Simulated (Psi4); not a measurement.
# r2SCAN/def2-SV(P) (core potential, sweep point 1) run of I2 (iodine)

What is the vertical electron affinity of I2 (iodine) at r2SCAN/def2-SV(P) (core potential, sweep point 1)? 

Program for the calculation: Psi4 1.11.

### 1 The structure to begin with

The species is I2 (2 atoms), meant as a singlet with charge 0. SMILES: `II`. Geometry: relaxed at GFN2-xTB.

Bond lengths: I1–I2 2.665 Å.

### 2 A single-point energy at r2SCAN/def2-SV(P) (core potential, sweep point 1)

Input file calc.in:

```
memory 1600 mb

molecule {
  0 1
  I      0.000000     0.000000     0.000000
  I      0.000000     0.000000     2.665010
  symmetry c1
}

set puream true
set scf_type pk
set dft_radial_points 99
set dft_spherical_points 590

energy("r2scan/def2-SV(P)")
```

Run with:

```console
$ psi4 calc.in calc.out -n 1
```

calc.out:

```text
[...]
    !!!  WARNING: ECP capability is in beta. Please check occupations closely.  !!!
[...]
  Running in c1 symmetry.
[...]
  Nuclear repulsion =  124.103007744342420
[...]
  Multiplicity = 1
[...]
  Nalpha       = 25
  Nbeta        = 25
[...]
    Number of basis functions: 52
[...]
   @RKS iter   1:  -595.47515261008766   -5.22424e+00   1.03140e-02 DIIS/ADIIS
[...]
   @RKS iter   6:  -595.64054059826162   -6.28728e-08   3.47538e-07 DIIS
[...]
    Orbital Energies [Eh]
    ---------------------
    Doubly Occupied:
       1A     -6.816396     2A     -6.816384     3A     -4.844019
       4A     -4.843834     5A     -4.822671     6A     -4.822671
       7A     -4.822659     8A     -4.822659     9A     -1.895919
      10A     -1.891101    11A     -1.888018    12A     -1.888018
      13A     -1.886665    14A     -1.886665    15A     -1.870309
      16A     -1.870308    17A     -1.870187    18A     -1.870186
      19A     -0.726244    20A     -0.635868    21A     -0.370588
      22A     -0.301087    23A     -0.301087    24A     -0.238796
      25A     -0.238796
[...]
  @RKS Final Energy:  -595.64054059826162
   => Energetics <=
    Nuclear Repulsion Energy =            124.1030077443424204
    One-Electron Energy =               -1283.0387400194927068
    Two-Electron Energy =                 607.9853427147111233
    DFT Exchange-Correlation Energy =     -44.6901510378225097
    Empirical Dispersion Energy =           0.0000000000000000
    VV10 Nonlocal Energy =                  0.0000000000000000
    Total Energy =                       -595.6405405982616230
[...]
 Multipole Moments:
 ------------------------------------------------------------------------------------
     Multipole            Electronic (a.u.)      Nuclear  (a.u.)        Total (a.u.)
 ------------------------------------------------------------------------------------
 L = 1.  Multiply by 2.5417464519 to convert [e a0] to [Debye]
 Dipole X            :         -0.0000000            0.0000000           -0.0000000
 Dipole Y            :         -0.0000000            0.0000000           -0.0000000
 Dipole Z            :          0.0000000            0.0000000            0.0000000
 Magnitude           :                                                    0.0000000
[...]
```

Wall time 3.6 s (1 thread of Intel Xeon 6975P-C (Granite Rapids), shared host); peak memory 0.54 GiB.

### 3 The doublet anion, same level

Input file i2.in:

```
memory 1600 mb

molecule {
  -1 2
  I      0.000000     0.000000     0.000000
  I      0.000000     0.000000     2.665010
  units angstrom
  symmetry c1
}

set globals {
  basis def2-SV(P)
  reference uks
  puream true
  scf_type pk
  dft_radial_points 99
  dft_spherical_points 590
  maxiter 150
}

e, wfn = energy("r2scan", return_wfn=True)
```

Run with:

```console
$ psi4 -n 1 i2.in i2.out
```

i2.out:

```text
[...]
    !!!  WARNING: ECP capability is in beta. Please check occupations closely.  !!!
[...]
  Running in c1 symmetry.
[...]
  Nuclear repulsion =  124.103007744342420
[...]
  Multiplicity = 2
[...]
  Nalpha       = 26
  Nbeta        = 25
[...]
    Number of basis functions: 52
[...]
   @UKS iter   1:  -595.38516108188105   -5.13425e+00   1.34459e-02 DIIS/ADIIS
[...]
   @UKS iter   7:  -595.70003038878588   -4.24382e-09   1.75373e-07 DIIS
[...]
   @S^2 Observed:                7.522402867E-01
[...]
    Orbital Energies [Eh]
    ---------------------
    Alpha Occupied:
       1A     -6.564847     2A     -6.564835     3A     -4.585999
       4A     -4.585818     5A     -4.574409     6A     -4.574409
       7A     -4.574398     8A     -4.574398     9A     -1.640356
      10A     -1.635608    11A     -1.634875    12A     -1.634875
      13A     -1.633524    14A     -1.633524    15A     -1.624498
      16A     -1.624497    17A     -1.624377    18A     -1.624375
      19A     -0.488884    20A     -0.405010    21A     -0.139024
      22A     -0.080102    23A     -0.080102    24A     -0.019722
      25A     -0.019722    26A      0.047060
    Alpha Virtual:
[...]
  @UKS Final Energy:  -595.70003038878588
   => Energetics <=
    Nuclear Repulsion Energy =            124.1030077443424204
    One-Electron Energy =               -1295.3305919344802533
    Two-Electron Energy =                 620.5186274523493921
    DFT Exchange-Correlation Energy =     -44.9910736509974498
    Empirical Dispersion Energy =           0.0000000000000000
    VV10 Nonlocal Energy =                  0.0000000000000000
    Total Energy =                       -595.7000303887858763
[...]
 Multipole Moments:
 ------------------------------------------------------------------------------------
     Multipole            Electronic (a.u.)      Nuclear  (a.u.)        Total (a.u.)
 ------------------------------------------------------------------------------------
 L = 1.  Multiply by 2.5417464519 to convert [e a0] to [Debye]
 Dipole X            :         -0.0000000            0.0000000           -0.0000000
 Dipole Y            :         -0.0000000            0.0000000           -0.0000000
 Dipole Z            :         -0.0000000            0.0000000           -0.0000000
 Magnitude           :                                                    0.0000000
[...]
```

Wall time 4.5 s (1 thread of Intel Xeon 6975P-C (Granite Rapids), shared host); peak memory 0.54 GiB.

### 4 Summary of results

At r2SCAN/def2-SV(P) (core potential, sweep point 1):

| quantity | value |
| --- | --- |
| singlet I2: total energy | -595.64054 Eh |
| singlet I2: dipole moment | 0.00 D |
| singlet I2: HOMO energy | -6.50 eV |
| singlet I2: LUMO energy | -4.46 eV |
| singlet I2: HOMO–LUMO gap | 2.03 eV |
| doublet anion: total energy | -595.70003 Eh |
| doublet anion: HOMO energy (highest over α and β) | 1.28 eV |
| doublet anion: LUMO energy (lowest over α and β) | 2.46 eV |
| doublet anion: ⟨S²⟩ | 0.752 |
| vertical electron affinity (to the doublet anion) | 1.619 eV |

At fixed nuclei the extra electron is bound by 1.62 eV (37 kcal/mol). The HOMO (doublet anion) lies at positive energy, 1.28 eV, as semi-local functionals often give for anions; only total energies tell whether the electron is bound.
